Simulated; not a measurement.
# SrBr2: one candidate of a structure search, part 2 of 3

The task: take a trial cell of SrBr2 to zero force and stress.

DFT PBE, scalar-relativistic, plane waves, PAW. The steps go on from the part before.

## 3. A loose first relaxation

Contents of input.yaml:

```yaml
crystal:
  lattice:
    - [-2.10492338, 2.10492338, 5.25284252]
    - [2.10492338, -2.10492338, 5.25284252]
    - [2.10492338, 2.10492338, -5.25284252]
  atoms:
    - { symbol: Sr, position: [0.0, 0.0, 0.0] }
    - { symbol: Br, position: [0.32600001, 0.32600001, 0.0] }
    - { symbol: Br, position: [0.67399999, 0.67399999, 0.0] }
basis:
  ecutwfc: 420
kpoints:
  mp_grid: { grid: [6, 6, 6] }
hamiltonian:
  xc: pbe
scf:
  occupations: { method: gaussian, width: 0.1 }
  lower_state_search: "off"
output:
  forces: true
  stress: true
  eigenvalues: true
relax:
  adjacent_minimum: "off"
  f_tol: 0.04
  max_steps: 70
  cell: { stress_tol: 0.4 }
```

Launch:

```bash
> dft run input.yaml --threads 1 --pin off --max-ram 2048MiB --backend cpu --events-out ev --progress --plain --runs-dir out
```

What it wrote:

```text
Warning: RAYON_NUM_THREADS=1 ignored (pool sized by the plan → 1); use --threads N
basis.fft_grid_basis auto: the FFT boxes are laid along the combinations [[1, 0, 1], [0, 1, 1], [0, 0, 1]] of the cell's own vectors, 4.210, 4.210 and 6.038 Å long. The dense box has 30×30×45 points. Along the cell's own vectors, as sized, it would have 45×45×45, 2.25 times as many. Of the 16 symmetry operations that the crystal satisfies within crystal.symmetry.tolerance (time reversal apart; of a slab, those that keep its plane) the dense box along the cell's own vectors carries 16, and the one as laid loses 12 of those. basis.fft_grid_basis: typed keeps the cell's own vectors: state it where this run's energies or levels are differenced outside the engine with another run's, or held beside a run that keeps those vectors.
Engine: dft, aarch64-unknown-linux-gnu
Pseudopotentials: kind: paw
Pseudopotential: Sr, paw, valence charge 10, recommended cutoff 420 eV (normal), Sr.paw
Pseudopotential: Br, paw, valence charge 7, recommended cutoff 420 eV (normal), Br.paw
Functional definition: PBE
  parameter kappa = 0.804
  parameter beta = 0.06672455060314922
  exchange = pbe_x(kappa = kappa, mu = beta*pi^2/3)
  correlation = pbe_c(beta = beta)
Crystal: 3 atoms, lattice volume = 93.095 Å³
Basis set: ecut = 420 eV, 1805 PW (Γ), FFT grids on a1+a3, a2+a3, a3, exchange–correlation on 60×60×90 points (8 copies of the dense FFT grid, shifted against one another)
Bands: 16, of which v1, the nominal top of the filled ones, is band 12 counted from 1 (11 counted from 0)
Symmetry: 16 space group operations
Space group: I4/mmm (ITA 139), of the structure as read, at distance tolerance 4.5e-5 Å
k-points: 30 of 216
Non-local potential: Sr, projectors of the file, l = 0: 3, l = 1: 2, l = 2: 2
Non-local potential: Br, projectors of the file, l = 0: 2, l = 1: 2, l = 2: 2
PAW form: soft (Blöchl's): semilocal exchange-correlation on the pseudo side does not see the compensation charge
PAW one-centre angular grid: Sr, 110 points (default); XC on 64 Gauss nodes
PAW one-centre angular grid: Br, 110 points (default); XC on 64 Gauss nodes
Initial density: superposition of atomic densities (neutral atoms: chi_scale 0, normalization atom), corrected by the library's trained network
Initial wavefunctions: pseudopotential atomic-orbital guess
Functional: x = pbe(κ = 0.804, μ = 0.2195149727645171), c = pbe(β = 0.06672455060314922)
SCF iter   1: F=—  HF=-9115.976907 eV  |F-HF|=—  |Δ(HF+E_count)|=         —  Δρ=8.45e-4  dr2=8.08e-4  ethr=1.77e-3  ⟨swp⟩=9.8  Hψ=3407  notcnv=0
preconditioner: auto → none  [insulator: Δε(μ)=2.858 eV  Ē_g=12.808 eV  σ=0.100 eV  W_gap=1.00  n_scr=14 (ndim 8)  ℏωp=18.1 eV  f_vac=0.000  D(μ)=0.00/eV (n_scr^D=0)  ε∞_Penn≈3.0]
SCF iter   2: F=—  HF=-9115.978825 eV  |F-HF|=—  |Δ(HF+E_count)|=   1.92e-3  Δρ=3.66e-4  dr2=8.21e-5  ethr=3.37e-6  ⟨swp⟩=3.2  Hψ=1243  notcnv=0
SCF iter   3: F=—  HF=-9115.978986 eV  |F-HF|=—  |Δ(HF+E_count)|=   1.61e-4  Δρ=1.85e-4  dr2=2.07e-5  ethr=3.42e-7  ⟨swp⟩=2.1  Hψ=679  notcnv=0
SCF iter   4: F=—  HF=-9115.979061 eV  |F-HF|=—  |Δ(HF+E_count)|=   7.50e-5  Δρ=5.05e-5  dr2=1.99e-6  ethr=8.63e-8  ⟨swp⟩=2.0  Hψ=777  notcnv=0
iter 5 did not close the SCF: its close was put off for the readings that it lacked (scf_convergence_deferred on its scf_iter line)
SCF iter   5: F=-9115.979066 eV  HF=-9115.979066 eV  |F-HF|=9.31e-8  |Δ(HF+E_count)|=   5.71e-6  Δρ=8.82e-6  dr2=4.63e-8  ethr=8.29e-9  ⟨swp⟩=2.0  Hψ=776  notcnv=0
SCF iter   6: F=-9115.979066 eV  HF=-9115.979066 eV  |F-HF|=2.16e-9  |Δ(HF+E_count)|=   1.09e-7  Δρ=1.34e-6  dr2=1.41e-9  ethr=1.93e-10  ⟨swp⟩=5.4  Hψ=2755  notcnv=0
SCF 1 converged in 6 iterations: F = -9115.979066 eV  dr2 = 1.41e-9
relax step   1: F+E_penalty+E_count = -9115.97906647 eV  Δ(F+E_penalty+E_count) = +0.000e0 eV  max|allowed force component| = 1.368e0 eV/Å  Δτ_max = 0.0000 Å  P = -1.534 GPa  Ω = 93.095 Å³  (6 SCF iters, dr2 threshold 1.00e-7 eV, accepted)
Crystal: 3 atoms, lattice volume = 90.892 Å³
Basis set: ecut = 420 eV, 1749 PW (Γ), FFT grids on a1+a3, a2+a3, a3, exchange–correlation on 60×60×90 points (8 copies of the dense FFT grid, shifted against one another)
Initial density: handed on by an earlier stage of this run
Initial wavefunctions: those handed on with the density
iter 1 solved again at ethr=1.26e-4 eV; its pass at ethr=3.10e-3 eV (dr2=3.02e-2 eV) is discarded
SCF iter   1: F=—  HF=-9116.278536 eV  |F-HF|=—  |Δ(HF+E_count)|=         —  Δρ=5.84e-3  dr2=3.11e-2  ethr=1.26e-4  ⟨swp⟩=2.3  Hψ=3692  notcnv=0
preconditioner: auto → none  [insulator: Δε(μ)=2.682 eV  Ē_g=13.049 eV  σ=0.100 eV  W_gap=1.00  n_scr=14 (ndim 8)  ℏωp=18.3 eV  f_vac=0.000  D(μ)=0.00/eV (n_scr^D=0)  ε∞_Penn≈3.0]
SCF iter   2: F=—  HF=-9116.270534 eV  |F-HF|=—  |Δ(HF+E_count)|=   8.00e-3  Δρ=2.26e-3  dr2=2.99e-3  ethr=1.26e-4  ⟨swp⟩=2.0  Hψ=665  notcnv=0
SCF iter   3: F=—  HF=-9116.270538 eV  |F-HF|=—  |Δ(HF+E_count)|=   4.39e-6  Δρ=8.51e-4  dr2=3.93e-4  ethr=1.25e-5  ⟨swp⟩=2.4  Hψ=705  notcnv=0
SCF iter   4: F=—  HF=-9116.270644 eV  |F-HF|=—  |Δ(HF+E_count)|=   1.06e-4  Δρ=1.33e-4  dr2=1.59e-5  ethr=1.64e-6  ⟨swp⟩=2.0  Hψ=660  notcnv=0
SCF iter   5: F=—  HF=-9116.270651 eV  |F-HF|=—  |Δ(HF+E_count)|=   7.10e-6  Δρ=4.67e-5  dr2=4.12e-6  ethr=6.61e-8  ⟨swp⟩=2.0  Hψ=742  notcnv=0
SCF iter   6: F=-9116.270651 eV  HF=-9116.270651 eV  |F-HF|=2.56e-8  |Δ(HF+E_count)|=   5.21e-7  Δρ=8.68e-6  dr2=4.23e-8  ethr=1.25e-9  ⟨swp⟩=6.1  Hψ=2939  notcnv=0
SCF 2 converged in 6 iterations: F = -9116.270651 eV  dr2 = 4.23e-8
relax step   2: F+E_penalty+E_count = -9116.27065084 eV  Δ(F+E_penalty+E_count) = -2.916e-1 eV  max|allowed force component| = 1.345e-1 eV/Å  Δτ_max = 0.1951 Å  P = -0.422 GPa  Ω = 90.892 Å³  energy of the carried Pulay correction = +1.183e-4 eV  (6 SCF iters, dr2 threshold 3.00e-7 eV, accepted)
Crystal: 3 atoms, lattice volume = 89.317 Å³
Basis set: ecut = 420 eV, 1701 PW (Γ), FFT grids on a1+a3, a2+a3, a3, exchange–correlation on 60×60×90 points (8 copies of the dense FFT grid, shifted against one another)
iter 1 solved again at ethr=5.40e-5 eV; its pass at ethr=3.10e-3 eV (dr2=1.30e-2 eV) is discarded
SCF iter   1: F=—  HF=-9116.304407 eV  |F-HF|=—  |Δ(HF+E_count)|=         —  Δρ=1.93e-3  dr2=1.29e-2  ethr=5.40e-5  ⟨swp⟩=2.0  Hψ=3642  notcnv=0
preconditioner: auto → none  [insulator: Δε(μ)=2.681 eV  Ē_g=13.104 eV  σ=0.100 eV  W_gap=1.00  n_scr=14 (ndim 8)  ℏωp=18.4 eV  f_vac=0.000  D(μ)=0.00/eV (n_scr^D=0)  ε∞_Penn≈3.0]
SCF iter   2: F=—  HF=-9116.300781 eV  |F-HF|=—  |Δ(HF+E_count)|=   3.63e-3  Δρ=9.65e-4  dr2=1.29e-3  ethr=5.38e-5  ⟨swp⟩=2.0  Hψ=660  notcnv=0
SCF iter   3: F=—  HF=-9116.300481 eV  |F-HF|=—  |Δ(HF+E_count)|=   3.00e-4  Δρ=3.59e-4  dr2=1.01e-4  ethr=5.36e-6  ⟨swp⟩=2.0  Hψ=689  notcnv=0
SCF iter   4: F=—  HF=-9116.300506 eV  |F-HF|=—  |Δ(HF+E_count)|=   2.47e-5  Δρ=6.82e-5  dr2=2.85e-6  ethr=4.20e-7  ⟨swp⟩=3.0  Hψ=942  notcnv=0
SCF iter   5: F=-9116.300509 eV  HF=-9116.300509 eV  |F-HF|=8.12e-8  |Δ(HF+E_count)|=   2.85e-6  Δρ=1.41e-5  dr2=1.58e-7  ethr=1.25e-9  ⟨swp⟩=9.0  Hψ=2826  notcnv=0
SCF 3 converged in 5 iterations: F = -9116.300509 eV  dr2 = 1.58e-7
relax step   3: F+E_penalty+E_count = -9116.30050865 eV  Δ(F+E_penalty+E_count) = -2.986e-2 eV  max|allowed force component| = 5.146e-2 eV/Å  Δτ_max = 0.0005 Å  P = -0.020 GPa  Ω = 89.317 Å³  energy of the carried Pulay correction = +2.047e-4 eV  (5 SCF iters, dr2 threshold 3.00e-7 eV, accepted)
[... from here on, the SCF cycles and remarks between the steps are left out ...]
relax step   4: F+E_penalty+E_count = -9116.34962929 eV  Δ(F+E_penalty+E_count) = -4.912e-2 eV  max|allowed force component| = 7.756e-2 eV/Å  Δτ_max = 0.0528 Å  P = +1.424 GPa  Ω = 86.616 Å³  energy of the carried Pulay correction = +3.563e-4 eV  (6 SCF iters, dr2 threshold 3.00e-7 eV, accepted)
relax step   5: F+E_penalty+E_count = -9116.39333782 eV  Δ(F+E_penalty+E_count) = -4.371e-2 eV  max|allowed force component| = 1.107e-1 eV/Å  Δτ_max = 0.0410 Å  P = +1.396 GPa  Ω = 87.929 Å³  energy of the carried Pulay correction = +2.821e-4 eV  (6 SCF iters, dr2 threshold 3.00e-7 eV, accepted)
relax step   6: F+E_penalty+E_count = -9116.43909570 eV  Δ(F+E_penalty+E_count) = -4.576e-2 eV  max|allowed force component| = 9.292e-2 eV/Å  Δτ_max = 0.0473 Å  P = +0.742 GPa  Ω = 91.313 Å³  energy of the carried Pulay correction = +9.551e-5 eV  (6 SCF iters, dr2 threshold 3.00e-7 eV, accepted)
relax step   7: F+E_penalty+E_count = -9116.46746977 eV  Δ(F+E_penalty+E_count) = -2.837e-2 eV  max|allowed force component| = 1.614e-2 eV/Å  Δτ_max = 0.0547 Å  P = +0.461 GPa  Ω = 94.511 Å³  energy of the carried Pulay correction = -7.457e-5 eV  (6 SCF iters, dr2 threshold 3.00e-7 eV, accepted)
relax step   8: F+E_penalty+E_count = -9116.47727140 eV  Δ(F+E_penalty+E_count) = -9.802e-3 eV  max|allowed force component| = 7.204e-2 eV/Å  Δτ_max = 0.0397 Å  P = +0.020 GPa  Ω = 97.820 Å³  energy of the carried Pulay correction = -2.446e-4 eV  (6 SCF iters, dr2 threshold 3.00e-7 eV, accepted)
relax step   9: F+E_penalty+E_count = -9116.45607117 eV  Δ(F+E_penalty+E_count) = +2.120e-2 eV  max|allowed force component| = 3.633e-1 eV/Å  Δτ_max = 0.0722 Å  P = +1.057 GPa  Ω = 98.641 Å³  energy of the carried Pulay correction = -2.858e-4 eV  (6 SCF iters, dr2 threshold 3.00e-7 eV, rejected (line search))
relax step  10: F+E_penalty+E_count = -9116.47849201 eV  Δ(F+E_penalty+E_count) = -1.221e-3 eV  max|allowed force component| = 4.917e-3 eV/Å  Δτ_max = 0.0150 Å  P = -0.030 GPa  Ω = 98.780 Å³  energy of the carried Pulay correction = -2.928e-4 eV  (7 SCF iters, accepted)
relax step  11: F+E_penalty+E_count = -9116.49031457 eV  Δ(F+E_penalty+E_count) = -1.182e-2 eV  max|allowed force component| = 4.288e-3 eV/Å  Δτ_max = 0.0000 Å  P = +0.153 GPa  Ω = 98.780 Å³  stress off target by 5.19e-1 GPa  SCF on the basis re-selected at this cell (its energy is not comparable with the rows above)  (5 SCF iters)
relax step  12: F+E_penalty+E_count = -9116.49551079 eV  Δ(F+E_penalty+E_count) = -5.196e-3 eV  max|allowed force component| = 4.497e-3 eV/Å  Δτ_max = 0.0223 Å  P = +0.102 GPa  Ω = 100.413 Å³  energy of the carried Pulay correction = -8.064e-5 eV  (5 SCF iters, dr2 threshold 3.00e-7 eV, accepted)
relax step  13: F+E_penalty+E_count = -9116.50006456 eV  Δ(F+E_penalty+E_count) = -4.554e-3 eV  max|allowed force component| = 1.727e-3 eV/Å  Δτ_max = 0.0348 Å  P = +0.090 GPa  Ω = 102.886 Å³  energy of the carried Pulay correction = -2.053e-4 eV  (7 SCF iters, accepted)
relax step  14: F+E_penalty+E_count = -9116.50203196 eV  Δ(F+E_penalty+E_count) = -1.967e-3 eV  max|allowed force component| = 8.905e-3 eV/Å  Δτ_max = 0.0357 Å  P = +0.074 GPa  Ω = 105.624 Å³  energy of the carried Pulay correction = -3.468e-4 eV  (7 SCF iters, accepted)
relax step  15: F+E_penalty+E_count = -9116.50228697 eV  Δ(F+E_penalty+E_count) = -2.550e-4 eV  max|allowed force component| = 3.540e-3 eV/Å  Δτ_max = 0.0148 Å  P = +0.025 GPa  Ω = 106.986 Å³  energy of the carried Pulay correction = -4.183e-4 eV  (6 SCF iters, accepted)
Basis set: ecut = 420 eV, 2131 PW (Γ), FFT grids on a1+a3, a2+a3, a3, exchange–correlation on 54×54×108 points (8 copies of the dense FFT grid, shifted against one another)
iter 1 solved again at ethr=1.09e-7 eV; its pass at ethr=3.10e-3 eV (dr2=2.62e-5 eV) is discarded
SCF iter   1: F=—  HF=-9116.502664 eV  |F-HF|=—  |Δ(HF+E_count)|=         —  Δρ=4.97e-5  dr2=3.05e-7  ethr=1.09e-7  ⟨swp⟩=4.8  Hψ=5582  notcnv=0
preconditioner: auto → Resta (q_TF=auto, 2.127 Å⁻¹)  ε∞=2.6  [insulator: Δε(μ)=3.202 eV  Ē_g=13.111 eV  σ=0.100 eV  W_gap=1.00  n_scr=20 (ndim 8)  ℏωp=16.8 eV  f_vac=0.115  D(μ)=0.00/eV (n_scr^D=0)  ε∞_Penn≈2.6]
SCF iter   2: F=—  HF=-9116.502656 eV  |F-HF|=—  |Δ(HF+E_count)|=   7.75e-6  Δρ=2.62e-5  dr2=8.11e-8  ethr=1.27e-9  ⟨swp⟩=2.1  Hψ=786  notcnv=0
SCF iter   3: F=-9116.502657 eV  HF=-9116.502657 eV  |F-HF|=7.20e-10  |Δ(HF+E_count)|=   6.64e-7  Δρ=8.24e-7  dr2=3.97e-10  ethr=8.00e-12  ⟨swp⟩=7.2  Hψ=3049  notcnv=0
SCF 16 converged in 3 iterations: F = -9116.502657 eV  dr2 = 3.97e-10
relax step  16: F+E_penalty+E_count = -9116.50265710 eV  Δ(F+E_penalty+E_count) = -3.701e-4 eV  max|allowed force component| = 3.676e-3 eV/Å  Δτ_max = 0.0000 Å  P = +0.026 GPa  Ω = 106.986 Å³  stress off target by 4.06e-2 GPa  SCF on the basis re-selected at this cell (its energy is not comparable with the rows above)  (3 SCF iters)
basis re-selected at this cell: Δ(F+E_penalty+E_count) = -3.701e-4 eV, ΔP = +0.001 GPa vs the last step (what re-selecting the basis moved, of the pressure what is left beyond the Pulay correction that the steps carried, after the strain that the cell walked since its last selection, with what the two solves' SCF thresholds leave and, on support functions, any second-order correction that the steps lacked; it is no measure of the basis error at this ecutwfc). The dense FFT grid was sized anew with the basis: this SCF ran on 27×27×54 points, the steps before it on 27×27×48, so part of this shift can come from that change (see relax.cell in the input reference). This SCF's stress stands 4.06e-2 GPa from its target on what of the cell is left free (relax.cell.stress_tol is 4.00e-1 GPa) and its largest allowed force component is 3.68e-3 eV/Å (relax.f_tol is 4.00e-2 eV/Å): within both
SCF converged after 3 iterations
Free energy (F): -9116.502657 eV
Harris-Foulkes:  -9116.502657 eV  (|F-HF|=7.20e-10)
Internal energy: -9116.502657 eV  (E = F + TS)
E sigma→0 (E₀):  -9116.502657 eV
Fermi energy:    4.203966 eV
--- Per-component energies (eV) ---
  E_band       = -169.095375
  E_kinetic    = 511.501248
  E_local      = -1366.855053  (includes V_loc(G=0)·N_el)
  E_nonlocal   = 342.342295
  E_hartree    = 388.885693
  E_xc         = -702.959980
  E_vxc        = -369.967231  (∫ρ·V_xc dr)
  E_paw        = -7187.927985  (= ΣΔE_a)
  E_vpaw       = -63.888133  (= ΣTr[D̂ρ^β])
  E_aug_tail   = -0.000001  (compensation charges beyond the density's cutoff)
  E_ewald      = -1101.488874
  E_smearing   = -0.000000  (= −TS)
  E_closure    = 0.000000  (closes the sum)
  Σ components = -9116.502657   (vs F -9116.502657, Δ=0.00e0)
--- Forces (eV/Å), atoms counted from 1 ---
  atom   1  Sr    -0.00000000    -0.00000000    -0.00000000
  atom   2  Br    -0.00000000    -0.00000000    -0.00367591
  atom   3  Br     0.00000000    -0.00000000     0.00367591
  max |Σ_I F_I| component: 3.47e-18 eV/Å
--- Stress (GPa, compression-positive) ---
        0.018760      -0.000000       0.000000
       -0.000000       0.018760      -0.000000
        0.000000      -0.000000       0.040626
  P = ⅓ Tr σ = 0.0260 GPa (0.260 kbar)
--- Band table (eV; the first three rows and the last of 30) ---
  k-point 0: bands = ["-31.4413", "-13.5117", "-13.3339", "-13.3339", "-10.7231", "-10.2233", "-0.0567", "2.0102", "2.0102", "2.0849", "2.0849", "2.5513", "5.8148", "6.7196", "8.1142", "9.5288"]
  k-point 1: bands = ["-31.4325", "-13.4593", "-13.4516", "-13.3950", "-10.5374", "-10.2239", "0.2674", "1.2218", "1.5485", "1.6179", "1.8168", "2.5152", "6.8446", "7.9175", "8.1432", "8.8841"]
  k-point 2: bands = ["-31.4154", "-13.5665", "-13.5153", "-13.3805", "-10.3630", "-10.1543", "0.4644", "0.8006", "0.8007", "1.0154", "1.0799", "2.5687", "7.7797", "8.7969", "8.8397", "9.0576"]
  k-point 29: bands = ["-31.4413", "-13.5134", "-13.3339", "-13.3339", "-10.6766", "-10.2750", "0.3105", "1.8648", "2.0121", "2.0121", "2.0854", "2.0854", "5.8036", "7.3066", "8.2214", "8.8516"]
--- Relaxed structure (14 steps of the walk, 13 accepted, 2 SCFs on fresh bases) ---
  F+E_penalty+E_count = -9116.50265710 eV   max|allowed force component| = 3.676e-3 eV/Å   (the final SCF, on the basis selected at the relaxed cell)
  cell:  # Å, volume = 106.9855 Å³
    - [-1.9400748837141621, 1.9400748837141621, 7.106047557474139]
    - [1.9400748837141621, -1.9400748837141621, 7.106047557474139]
    - [1.9400748837141621, 1.9400748837141621, -7.106047557474139]
  atoms:
    - { symbol: Sr, position: [2.1328304449182075e-19, 2.132830444918207e-19, -2.3302999404715827e-34] }
    - { symbol: Br, position: [0.3786973201046012, 0.3786973201046012, 7.499278346843005e-35] }
    - { symbol: Br, position: [0.6213026798953988, 0.6213026798953988, -1.0072530775179963e-34] }
```

Run time: 40 s. Hardware: 1 thread of Arm Neoverse V2, shared host; peak memory 0.35 GiB.

The steps of the relaxation:

| step | E - E(step 1) (eV/cell) | largest force component (eV/Å) | pressure (GPa) | volume (Å³) |
| --- | --- | --- | --- | --- |
| 1 | 0.0000 | 1.3682 | -1.53 | 93.10 |
| 2 | -0.2916 | 0.1345 | -0.42 | 90.89 |
| 3 | -0.3214 | 0.0515 | -0.02 | 89.32 |
| 4 | -0.3706 | 0.0776 | 1.42 | 86.62 |
| 5 | -0.4143 | 0.1107 | 1.40 | 87.93 |
| 6 | -0.4600 | 0.0929 | 0.74 | 91.31 |
| 7 | -0.4884 | 0.0161 | 0.46 | 94.51 |
| 8 | -0.4982 | 0.0720 | 0.02 | 97.82 |
| 9 | -0.4770 | 0.3633 | 1.06 | 98.64 |
| 10 | -0.4994 | 0.0049 | -0.03 | 98.78 |
| 11 | -0.5112 | 0.0043 | 0.15 | 98.78 |
| 12 | -0.5164 | 0.0045 | 0.10 | 100.41 |
| 13 | -0.5210 | 0.0017 | 0.09 | 102.89 |
| 14 | -0.5230 | 0.0089 | 0.07 | 105.62 |
| 15 | -0.5232 | 0.0035 | 0.02 | 106.99 |
| 16 | -0.5236 | 0.0037 | 0.03 | 106.99 |

Step 1 is the start. Steps 11, 16 each repeat the geometry before them on a plane-wave basis chosen anew, so the energy can jump there without any move. Step 9 was tried and not accepted.

Lengths and angles in the start's conventional setting:

|  | before | after | change |
| --- | --- | --- | --- |
| a (Å) | 4.210 | 3.880 | -7.8 % |
| b (Å) | 4.210 | 3.880 | -7.8 % |
| c (Å) | 10.506 | 14.212 | +35.3 % |
| volume (Å³/atom) | 31.03 | 35.66 | +14.9 % |
| shortest distance (Å) | 3.378 | 3.240 | -4.1 % |
| space group (0.01 Å) | I4/mmm | I4/mmm | same |

Forces and stress were held to the start's 16 operations: a distortion of lower symmetry was not tested.

(Continued in part 3 of 3.)
